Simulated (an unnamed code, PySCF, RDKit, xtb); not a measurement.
**Solving C4H7Al, step by step**

Only the formula C4H7Al is given. Aim: find the structure of lowest free energy at 298.15 K, then its properties.

Plan: many cheap relaxations first (GFN2-xTB), then density-functional screening, relaxation at PBE-D3(BJ)/def2-SVP, vibrations and a final energy. The numbers are computed, not measured.

4 further runs of the same task are left out: 4 set aside as unsound or not needed.

### 1 Possible bonding patterns

All bonding patterns within simple valence rules are listed by program: one Lewis structure each, at most two rings and one unusual centre or charged pair. O–O, O–halogen and N–halogen bonds and N–N–N chains are not drawn. That gives 70 candidates, of which 6 could not be built in three dimensions.

c006 C[C@@H]1[C@@H]2[CH2][Al]12; c026 C[C]12[CH2][Al]1[CH2]2; c030 [CH3][Al]1[C@@H]2C[C@@H]21; c043 C=C[C](=C)[AlH2]; c071 CC1=[CH][AlH][CH2]1; c086 C1=[CH][AlH][CH2]C1; c087 CC1=C[C@@H]1[AlH2]; c101 C1=C[CH2][AlH][CH2]1; c125 C1[CH2][Al]2[CH2][C@H]12; c129 C[C@@H]1[C@H]2[AlH][C@@H]12; c134 C=[C]1C[CH2][AlH]1; c144 CC=C=[CH][AlH2]; c162 C[C@@H]1C=[C]1[AlH2]; c164 C=[CH][AlH][CH]=C; c170 C1C[C]12[CH2][AlH]2; c173 C=C/C=[CH]/[AlH2]; c219 CCC#[C][AlH2]; c229 C=C[C@@H]1[CH2][AlH]1; c260 [AlH2][C@@H]1C=CC1; c266 C[C]1([AlH2])C=C1; c282 [CH2]1[AlH][C@H]2C[C@H]12; c325 C[C@H]1[C@H]2[AlH][C@@H]12; c343 C=C1C[C@@H]1[AlH2]; c389 C/C=[C]1\[CH2][AlH]1; c418 C[C@@H]1C=[CH][AlH]1; c423 C=C=[C](C)[AlH2]; c438 [CH2]1C2[CH2][Al]1[CH2]2; c518 C[C]1=C[CH2][AlH]1; c522 [CH3][Al]1[CH]=C[CH2]1; c532 C#[C][Al]([CH3])[CH3]; c543 C1[C@H]2C[C@@H]1[AlH]2; c579 C[CH2][Al]1[CH]=[CH]1; c588 C=[C]1[AlH][C@@H]1C; c606 [CH2]1[AlH][C@@H]2C[C@H]12; c622 [CH3][AlH][C]1=CC1; c650 C#C[CH2][AlH][CH3]; c665 [CH3][AlH][CH]1C=C1; c673 [AlH2][CH2]C1C=C1; c683 C[C@@]12C[C@@H]1[AlH]2; c707 C1C[C@H]2[AlH][C@H]12; and 24 more.

Candidates are built by distance geometry, with a force field where one applies, in up to four conformers (letters a to d). 3 starts with atoms placed at random are added, to find patterns that the rules miss.

### 2 Cheap relaxation of all starts

All 81 starts are relaxed the same way. One of them, c518a (enumerated, embedded by distance geometry and UFF), in full:

Contents of start.xyz:

```xyz
12
c518a
C      0.207185     1.787238     2.953148
C      0.205829     0.629565     1.968145
C     -0.105840     0.562076     0.650304
C      0.133166    -0.918404     0.525565
Al     0.498028    -1.319647     2.223857
H      0.486093     2.720936     2.370874
H     -0.756544     1.865970     3.450397
H      1.034551     1.594541     3.692364
H     -0.415530     1.325235    -0.118935
H      0.931311    -1.142428    -0.183467
H     -0.808512    -1.408761     0.214466
H      0.866555    -2.485853     3.270372
```

Started as:

```bash
xtb start.xyz --gfn 2 --opt
```

The log of the run, cut to the lines that bear on the results:

```text
* xtb version 6.7.1
[...]
          :  # basis functions                  33          :
[...]
          :  # electrons                        26          :
[...]
          :  Hamiltonian                  GFN2-xTB          :
[...]
          :  net charge                          0          :
          :  unpaired electrons                  0          :
[...]
   *** convergence criteria satisfied after 14 iterations ***
[...]
   *** GEOMETRY OPTIMIZATION CONVERGED AFTER 20 ITERATIONS ***
[...]
   *** convergence criteria satisfied after 3 iterations ***
[...]
         ::                     SUMMARY                     ::
         :::::::::::::::::::::::::::::::::::::::::::::::::::::
         :: total energy             -13.118384665564 Eh    ::
         :: gradient norm              0.000937973504 Eh/a0 ::
         :: HOMO-LUMO gap              3.899008030231 eV    ::
         ::.................................................::
         :: SCC energy               -13.319288749077 Eh    ::
         :: -> isotropic ES            0.022678215276 Eh    ::
         :: -> anisotropic ES          0.006118493051 Eh    ::
         :: -> anisotropic XC          0.001700302645 Eh    ::
         :: -> dispersion             -0.006222837774 Eh    ::
         :: repulsion energy           0.200904083513 Eh    ::
         :: add. restraining           0.000000000000 Eh    ::
         :: total charge              -0.000000000000 e     ::
         :::::::::::::::::::::::::::::::::::::::::::::::::::::
[...]
        13        2.0000           -0.3678448             -10.0096 (HOMO)
        14                         -0.2245589              -6.1106 (LUMO)
[...]
          | TOTAL ENERGY              -13.118384665564 Eh   |
          | GRADIENT NORM               0.000937973504 Eh/α |
          | HOMO-LUMO GAP               3.899008030231 eV   |
           -------------------------------------------------
[...]
```

### 3 The minima found

81 of the 81 relaxations converged; 4 ended on a minimum already found. 77 distinct structures remain, the lowest 22 here:

```tsv
label	start	SMILES after	spin	energy (kcal/mol)
c219a	drawn	CCC#[C][AlH2]	singlet	0.0
c101a	drawn	C1=C[CH2][AlH][CH2]1	singlet	3.6
c086a	drawn	C1=[CH][AlH][CH2]C1	singlet	4.2
c991a	drawn	[AlH2][C]1=CCC1	singlet	4.7
c071a	drawn	[CH3][C]1[CH][AlH][CH2]1 ‡	singlet	6.8
c779a	drawn	C=C/C=[CH]\[AlH2]	singlet	6.8
c173a	drawn	C=C/C=[CH]/[AlH2]	singlet	7.7
c282a	drawn	[CH2]1[AlH][CH]2[CH2][CH]12 ‡	singlet	8.1
c260a	drawn	[AlH2][C@@H]1C=CC1	singlet	8.5
c739a	drawn	CC#C[CH2][AlH2]	singlet	8.5
c043a	drawn	C=C[C](=C)[AlH2]	singlet	8.6
c518a	drawn	[CH3][C]1[CH][CH2][AlH]1 ‡	singlet	9.7
c144a	drawn	CC=C=[CH][AlH2]	singlet	10.2
c144b	drawn	CC=C=[CH][AlH2]	singlet	10.2
c890a	drawn	[AlH2][CH]=C1CC1	singlet	10.5
c806a	drawn	CC#[C][AlH][CH3]	singlet	10.6
c343a	drawn	C=C1C[C@@H]1[AlH2]	singlet	11.1
c911a	drawn	[CH2][C]1[CH2][AlH][CH2]1 ‡	singlet	11.7
c423a	drawn	C=C=[C](C)[AlH2]	singlet	11.9
c963a	drawn	[AlH2][C@]12C[C@H]1C2	singlet	12.5
c753b	drawn	C#CC[CH2][AlH2]	singlet	14.4
c418a	drawn	[CH3][CH]1[CH][CH][AlH]1 ‡	singlet	14.8
```

‡ marks the bonded skeleton alone, with all bonds drawn single: no Lewis structure was assigned that passes a check against the bond lengths.

### 4 Single points on the low minima

A choice of the minima (the low ones first, few conformers of a pattern, up to a cap) and the lowest that fell apart get a single point at r2SCAN-D4/def2-SVP on the tight-binding geometry, and one at HF/STO-3G for comparison. The lowest singlets are also tried as triplets at the same geometry (label ending in t). Within 25 kcal/mol but not screened, among others: c343a, c911a, c423a, c963a, c753b, c418a, c134a, c713a, c776a, c982a and 11 more. The first, c219a:

Contents of input.yaml:

```yaml
crystal:
  periodic: [false, false, false]
  atoms:
    - {symbol: C, position_ang: [-0.874439, 1.901484, 2.595331]}
    - {symbol: C, position_ang: [-1.149008, 0.431010, 2.272382]}
    - {symbol: C, position_ang: [0.014668, -0.206743, 1.687947]}
    - {symbol: C, position_ang: [1.004506, -0.720398, 1.197836]}
    - {symbol: Al, position_ang: [2.591781, -1.510294, 0.423606]}
    - {symbol: H, position_ang: [-0.054883, 1.987921, 3.305306]}
    - {symbol: H, position_ang: [-0.604167, 2.444439, 1.692104]}
    - {symbol: H, position_ang: [-1.760819, 2.361410, 3.026744]}
    - {symbol: H, position_ang: [-1.424951, -0.105079, 3.186022]}
    - {symbol: H, position_ang: [-1.984536, 0.354611, 1.569162]}
    - {symbol: H, position_ang: [2.696982, -3.014066, 0.054434]}
    - {symbol: H, position_ang: [3.871496, -0.687328, 0.116910]}
basis:
  gaussian:
    orbitals: def2-SVP
hamiltonian:
  xc: r2scan
  dispersion: d4
scf:
  lower_state_search: "off"
```

Started as:

```bash
dft run input.yaml --threads 2 --pin off --max-ram 4350MiB --events-out events.jsonl --progress --plain --runs-dir runs
```

The log of the run, cut to the lines that bear on the results:

```text
Warning: RAYON_NUM_THREADS=2 ignored (pool sized by the plan → 2); use --threads N
Functional definition: r2SCAN
  name "r2SCAN"
[...]
1231 factors; their error is unknown
[...]
mean field -10848.59691530 eV, -398.6785831940 hartree, gradient 5.9e-6 eV, S^2 0.000000; 0 other end points of the search recorded, 0 dependent functions left out
reference -10848.59692932 eV, -398.6785837095 hartree; 22, 22 occupied and 87, 87 virtual orbitals, 1231 factors
Total energy: -10848.65131425 eV, -398.6805823188 hartree
Checks for a lower state left out: stability, starts, cluster_reference, orbital_swaps, neighbouring_geometries, increment
```

Wall time 2 s (2 threads of Arm Neoverse V2, shared host).

Relative energies in kcal/mol, each column from its lowest structure that stays in one piece:

```tsv
label	SMILES	spin	GFN2-xTB	HF/STO-3G	r2SCAN-D4/def2-SVP
c086a	C1=[CH][AlH][CH2]C1	singlet	4.2	0.0	0.0
c101a	C1=C[CH2][AlH][CH2]1	singlet	3.6	7.0	3.9
c071a	[CH3][C]1[CH][AlH][CH2]1 ‡	singlet	6.8	26.3	11.4
c518a	[CH3][C]1[CH][CH2][AlH]1 ‡	singlet	9.7	26.3	12.2
c806a	CC#[C][AlH][CH3]	singlet	10.6	14.9	12.4
c173a	C=C/C=[CH]/[AlH2]	singlet	7.7	49.7	20.9
c779a	C=C/C=[CH]\[AlH2]	singlet	6.8	49.4	22.1
c282a	[CH2]1[AlH][CH]2[CH2][CH]12 ‡	singlet	8.1	26.3	22.1
c219a	CCC#[C][AlH2]	singlet	0.0	28.7	23.0
c043a	C=C[C](=C)[AlH2]	singlet	8.6	51.7	24.5
c144b	CC=C=[CH][AlH2]	singlet	10.2	51.2	26.7
c144a	CC=C=[CH][AlH2]	singlet	10.2	51.7	26.9
c991a	[AlH2][C]1=CCC1	singlet	4.7	32.9	29.6
c890a	[AlH2][CH]=C1CC1	singlet	10.5	50.2	34.7
c739a	CC#C[CH2][AlH2]	singlet	8.5	43.5	36.4
c260a	[AlH2][C@@H]1C=CC1	singlet	8.5	46.2	36.6
c086at	C1=[CH][AlH][CH2]C1	triplet	–	–	88.5
c101at	C1=C[CH2][AlH][CH2]1	triplet	–	–	89.1
c071at	[CH3][C]1[CH][AlH][CH2]1 ‡	triplet	–	–	96.4
c541	[CH4].[C]1[C][AlH2][CH]1 ‡	singlet	93.6	155.2	116.4
```

‡ marks the bonded skeleton alone, with all bonds drawn single: no Lewis structure was assigned that passes a check against the bond lengths.

Measured from c086a, GFN2-xTB misplaces c260a by 32 kcal/mol against r2SCAN-D4/def2-SVP, so minima dropped on its energies alone could hide the lowest isomer.

### 5 Refinement at PBE-D3(BJ)/def2-SVP

5 candidates are relaxed at PBE-D3(BJ)/def2-SVP (chosen among the lowest in one piece). The first, c086a:

Contents of input.yaml:

```yaml
crystal:
  periodic: [false, false, false]
  atoms:
    - {symbol: C, position_ang: [-0.235091, 1.225026, 1.222581]}
    - {symbol: C, position_ang: [-1.106004, 2.191611, 0.898821]}
    - {symbol: C, position_ang: [-2.080303, -0.547235, 1.112765]}
    - {symbol: C, position_ang: [-0.564973, -0.249163, 1.183085]}
    - {symbol: Al, position_ang: [-2.740231, 1.211810, 0.440720]}
    - {symbol: H, position_ang: [0.792910, 1.436811, 1.510451]}
    - {symbol: H, position_ang: [-0.757628, 3.219385, 0.934358]}
    - {symbol: H, position_ang: [-4.064351, 1.618728, -0.244190]}
    - {symbol: H, position_ang: [-2.444583, -0.723906, 2.134708]}
    - {symbol: H, position_ang: [-2.249829, -1.486930, 0.580903]}
    - {symbol: H, position_ang: [-0.063721, -0.663471, 0.301452]}
    - {symbol: H, position_ang: [-0.106221, -0.731362, 2.051996]}
basis:
  gaussian:
    orbitals: def2-SVP
total_charge: 0
hamiltonian:
  xc: pbe
  dispersion: d3bj
scf:
  lower_state_search: "off"
relax:
  f_tol: 0.003
```

Started as:

```bash
dft run input.yaml --threads 2 --pin off --max-ram 4350MiB --events-out events.jsonl --progress --plain --runs-dir runs
```

The log of the run, cut to the lines that bear on the results:

```text
Warning: RAYON_NUM_THREADS=2 ignored (pool sized by the plan → 2); use --threads N
[...]
Functional definition: PBE
  name "PBE"
[...]
1231 factors; their error is unknown
[...]
mean field -10843.29652297 eV, -398.4837973689 hartree, gradient 4.4e-6 eV, S^2 0.000000; 0 other end points of the search recorded, 0 dependent functions left out
[...]
reference -10843.29656190 eV, -398.4837987993 hartree; 22, 22 occupied and 87, 87 virtual orbitals, 1231 factors
[...]
Atom 8 at    -2.551140    -1.012528     1.896452 Å, force    -0.000078    -0.000101     0.000151 eV/Å
Atom 9 at    -2.162764    -1.291670     0.199093 Å, force    -0.000074    -0.000252    -0.000222 eV/Å
Atom 10 at     0.117039    -0.843458     0.651865 Å, force     0.000472    -0.000336    -0.000357 eV/Å
Atom 11 at    -0.269262    -0.565789     2.340241 Å, force     0.000114    -0.000122     0.000375 eV/Å
Dipole moment:     0.132735    -0.131274     0.051936 e Å
Checks for a lower state left out: stability, starts, cluster_reference, orbital_swaps, neighbouring_geometries, increment
```

It took 22 s on 2 threads of Arm Neoverse V2, shared host.

Energy change by step (eV): 0.0000, -0.1076, -0.1207, -0.1237, -0.1282, -0.1184, -0.1330, -0.1350, -0.1361, -0.1366, -0.1366, -0.1369, -0.1370, -0.1369, -0.1370, -0.1370, -0.1370, -0.1370.

After the run. Bond lengths: C1–C2 1.363 Å, C1–C4 1.518 Å, C3–C4 1.550 Å, C2–Al5 1.940 Å, C3–Al5 1.980 Å, C1–H6 1.110 Å, C2–H7 1.102 Å, Al5–H8 1.603 Å, C3–H9 1.111 Å, C3–H10 1.111 Å, C4–H11 1.115 Å, C4–H12 1.115 Å. Some angles: C1–C2–Al5 105.3°, C2–C1–C4 123.0°, C1–C4–C3 113.8°, C4–C3–Al5 102.6°, C2–Al5–C3 95.3°, C1–C2–H7 118.7°, Al5–C2–H7 136.0°, C2–C1–H6 121.7°, C4–C1–H6 115.3°, C1–C4–H11 107.9°.

### 6 After refinement

```tsv
label	spin	r2SCAN-D4/def2-SVP (kcal/mol)	PBE-D3(BJ)/def2-SVP, relaxed (kcal/mol)	time
c101a	singlet	3.9	0.0	23 s
c086a	singlet	0.0	1.6	22 s
c071a	singlet	11.4	11.9	34 s
c518a	singlet	12.2	13.8	11 s
c806a	singlet	12.4	16.2	14 s
```

c101a: Bond lengths: C1–C2 1.395 Å, C2–C3 1.484 Å, C1–C4 1.484 Å, C3–Al5 2.022 Å, C4–Al5 2.022 Å, C1–H6 1.103 Å, C2–H7 1.103 Å, C3–H8 1.102 Å, C3–H9 1.107 Å, Al5–H10 1.594 Å, C4–H11 1.102 Å, C4–H12 1.107 Å. Some angles: C1–C2–C3 119.6°, C2–C1–C4 119.6°, C2–C3–Al5 77.2°, C1–C4–Al5 77.2°, C3–Al5–C4 90.1°, C1–C2–H7 119.1°, C3–C2–H7 120.3°, C2–C1–H6 119.1°, C4–C1–H6 120.3°, C2–C3–H8 115.0°.

c086a: Bond lengths: C1–C2 1.363 Å, C1–C4 1.518 Å, C3–C4 1.550 Å, C2–Al5 1.940 Å, C3–Al5 1.980 Å, C1–H6 1.110 Å, C2–H7 1.102 Å, Al5–H8 1.603 Å, C3–H9 1.111 Å, C3–H10 1.111 Å, C4–H11 1.115 Å, C4–H12 1.115 Å. Some angles: C1–C2–Al5 105.3°, C2–C1–C4 123.0°, C1–C4–C3 113.8°, C4–C3–Al5 102.6°, C2–Al5–C3 95.3°, C1–C2–H7 118.7°, Al5–C2–H7 136.0°, C2–C1–H6 121.7°, C4–C1–H6 115.3°, C1–C4–H11 107.9°.

c071a: Bond lengths: C1–C2 1.504 Å, C2–C3 1.376 Å, C2–C4 1.538 Å, C3–Al5 1.925 Å, C4–Al5 1.989 Å, C1–H6 1.112 Å, C1–H7 1.107 Å, C1–H8 1.112 Å, C3–H9 1.102 Å, Al5–H10 1.605 Å, C4–H11 1.112 Å, C4–H12 1.112 Å. Some angles: C1–C2–C3 126.7°, C1–C2–C4 119.8°, C3–C2–C4 113.5°, C2–C3–Al5 88.0°, C2–C4–Al5 81.5°, C3–Al5–C4 77.1°, C2–C1–H6 110.3°, C2–C1–H7 112.6°, C2–C1–H8 110.3°, C2–C3–H9 122.2°.

c518a: Bond lengths: C1–C2 1.495 Å, C2–C3 1.372 Å, C3–C4 1.528 Å, C2–Al5 1.946 Å, C4–Al5 1.989 Å, C1–H6 1.112 Å, C1–H7 1.111 Å, C1–H8 1.111 Å, C3–H9 1.115 Å, C4–H10 1.112 Å, C4–H11 1.112 Å, Al5–H12 1.608 Å. Some angles: C1–C2–C3 126.1°, C1–C2–Al5 148.0°, C3–C2–Al5 85.9°, C2–C3–C4 116.1°, C3–C4–Al5 80.5°, C2–Al5–C4 77.5°, C2–C1–H6 112.7°, C2–C1–H7 111.2°, C2–C1–H8 111.3°, C2–C3–H9 122.6°.

### 7 Harmonic analysis of the finalists

The lowest few in one piece go on as finalists (c518a, c806a drop out). Harmonic vibrations at PBE-D3(BJ)/def2-SVP test each finalist and give the zero-point energy and the thermal terms. The first, c101a:

Contents of input.yaml:

```yaml
crystal:
  periodic: [false, false, false]
  atoms:
    - {symbol: C, position_ang: [1.170266, 0.727961, 2.001312]}
    - {symbol: C, position_ang: [-0.093371, 1.052445, 2.495632]}
    - {symbol: C, position_ang: [-1.200004, 0.070577, 2.382524]}
    - {symbol: C, position_ang: [1.393061, -0.595302, 1.368196]}
    - {symbol: Al, position_ang: [-0.353933, 0.006389, 0.547371]}
    - {symbol: H, position_ang: [1.935154, 1.518729, 1.923055]}
    - {symbol: H, position_ang: [-0.300520, 2.092818, 2.797632]}
    - {symbol: H, position_ang: [-2.204504, 0.474745, 2.589823]}
    - {symbol: H, position_ang: [-1.042825, -0.906149, 2.880362]}
    - {symbol: H, position_ang: [-0.642059, 0.874060, -0.758771]}
    - {symbol: H, position_ang: [2.340026, -0.692251, 0.812136]}
    - {symbol: H, position_ang: [1.200360, -1.482170, 2.002919]}
basis:
  gaussian:
    orbitals: def2-SVP
total_charge: 0
magnetization:
  spin_polarized: false
hamiltonian:
  xc: pbe
  dispersion: d3bj
scf:
  lower_state_search: off
phonons: {}
```

Started as:

```bash
dft run input.yaml --threads 2 --pin off --max-ram 4350MiB --events-out events.jsonl --progress --plain --runs-dir runs
```

The log of the run, cut to the lines that bear on the results:

```text
Warning: RAYON_NUM_THREADS=2 ignored (pool sized by the plan → 2); use --threads N
[... 2 set-up lines as earlier in the session ...]
[...]
1231 factors; their error is unknown
[...]
mean field -10843.51251191 eV, -398.4917348160 hartree, gradient 3.2e-6 eV, S^2 0.000000; 0 other end points of the search recorded, 0 dependent functions left out
[...]
reference -10843.51255196 eV, -398.4917362876 hartree; 22, 22 occupied and 87, 87 virtual orbitals, 1231 factors
[...]
Atom 11 at     1.200360    -1.482170     2.002919 Å, force     0.000033    -0.000005    -0.000073 eV/Å
Dipole moment:     0.018463    -0.031043     0.067580 e Å
Vibrations: 233.83 350.89 396.60 461.44 488.57 537.91 549.96 666.15 716.63 721.98 767.94 883.60 905.03 939.06 942.15 1004.71 1020.32 1117.97 1172.06 1324.91 1389.70 1391.08 1498.28 1888.64 3016.22 3028.07 3093.38 3108.62 3125.85 3127.20 cm⁻¹, zero-point energy 2.471546 eV
Checks for a lower state left out: stability, starts, cluster_reference, orbital_swaps, neighbouring_geometries, increment
```

Run time: 79 s. Hardware: 2 threads of Arm Neoverse V2, shared host.

### 8 Thermal terms of the finalists

At 298.15 K and 1 atm, ideal gas, rigid rotor and harmonic oscillator:

```tsv
label	SMILES	spin	point group	lowest mode (cm⁻¹)	zero-point (kcal/mol)	G − E (kcal/mol)
c101a	[CH]1[CH][CH2][AlH][CH2]1 ‡	singlet	Cs	234	57.0	39.3
c086a	C1=[CH][AlH][CH2]C1	singlet	Cs	71	56.8	38.4
c071a	[CH3][C]1[CH][AlH][CH2]1 ‡	singlet	Cs	63	56.2	37.5
```

‡ marks the bonded skeleton alone, with all bonds drawn single: no Lewis structure was assigned that passes a check against the bond lengths.

### 9 Energies at the top level

Each finalist gets a single point at CCSD(T)/def2-SVP + MP2/def2-TZVPP - MP2/def2-SVP.

c101a, CCSD(T)/def2-SVP:

input.yaml, as its differences from that of step 7:

```diff
@@ -16,12 +16,4 @@
 basis:
-  gaussian:
-    orbitals: def2-SVP
-total_charge: 0
-magnetization:
-  spin_polarized: false
-hamiltonian:
-  xc: pbe
-  dispersion: d3bj
-scf:
-  lower_state_search: off
-phonons: {}
+  gaussian: {orbitals: def2-SVP}
+magnetization: {spin_polarized: false, initial_magnetization: 0}
+correlation: {method: ccsd_t, frozen_orbitals: {H: 0, C: 1, Al: 5}}
```

Started as:

```bash
dft run input.yaml --threads 2 --pin off --max-ram 4350MiB --events-out events.jsonl --progress --plain --runs-dir runs
```

The log of the run, cut to the lines that bear on the results:

```text
Warning: RAYON_NUM_THREADS=2 ignored (pool sized by the plan → 2); use --threads N
Functional definition: HF
  name "HF"
[...]
1110 factors; integrals over basis functions are off by at most 1.3e-3 eV
[...]
mean field -10809.15302405 eV, -397.2290469267 hartree, gradient 1.7e-6 eV, S^2 0.000000; 0 other end points of the search recorded, 0 dependent functions left out
9 core orbitals not correlated: weight in the atoms' cores, before any rotation towards them, 1.000 or more for the frozen orbitals, at most 0.000 for the correlated occupied ones
reference -10809.15302405 eV, -397.2290469267 hartree; 13, 13 occupied and 87, 87 virtual orbitals, 1110 factors
second order -16.86092575 eV of doubles, -0.00000000 eV of singles
cycle   1  -17.54359627 eV  change   -6.8e-1 eV  update   9.8e-2
[...]
cycle   9  -18.14813808 eV  change    1.7e-5 eV  update   2.4e-5
perturbative correction -0.71425170 eV, -0.0262482659 hartree
Total energy: -10828.01541383 eV, -397.9222269656 hartree
```

Run time: 6.9 s. Hardware: 2 threads of Arm Neoverse V2, shared host.

### 10 c101a at MP2/def2-TZVPP

input.yaml, as its differences from that of step 9:

```diff
@@ -16,4 +16,6 @@
 basis:
-  gaussian: {orbitals: def2-SVP}
-magnetization: {spin_polarized: false, initial_magnetization: 0}
-correlation: {method: ccsd_t, frozen_orbitals: {H: 0, C: 1, Al: 5}}
+  gaussian:
+    orbitals: def2-TZVPP
+correlation:
+  method: mp2
+  frozen_orbitals: {H: 0, C: 1, Al: 5}
```

Started as:

```bash
dft run input.yaml --threads 2 --pin off --max-ram 4350MiB --events-out events.jsonl --progress --plain --runs-dir runs
```

The log of the run, cut to the lines that bear on the results:

```text
Warning: RAYON_NUM_THREADS=2 ignored (pool sized by the plan → 2); use --threads N
[... 2 set-up lines as earlier in the session ...]
[...]
1550 factors; integrals over basis functions are off by at most 1.1e-3 eV
[...]
mean field -10816.04366613 eV, -397.4822733525 hartree, gradient 2.8e-6 eV, S^2 0.000000; 0 other end points of the search recorded, 0 dependent functions left out
9 core orbitals not correlated: weight in the atoms' cores, before any rotation towards them, 1.000 or more for the frozen orbitals, at most 0.000 for the correlated occupied ones
reference -10816.04366613 eV, -397.4822733525 hartree; 13, 13 occupied and 242, 242 virtual orbitals, 1550 factors
second order -20.48474677 eV of doubles, -0.00000000 eV of singles
Total energy: -10836.52841290 eV, -398.2350739113 hartree
```

Wall time 5.7 s (2 threads of Arm Neoverse V2, shared host); peak memory 0.69 GiB.

[end of part 1 of 2]
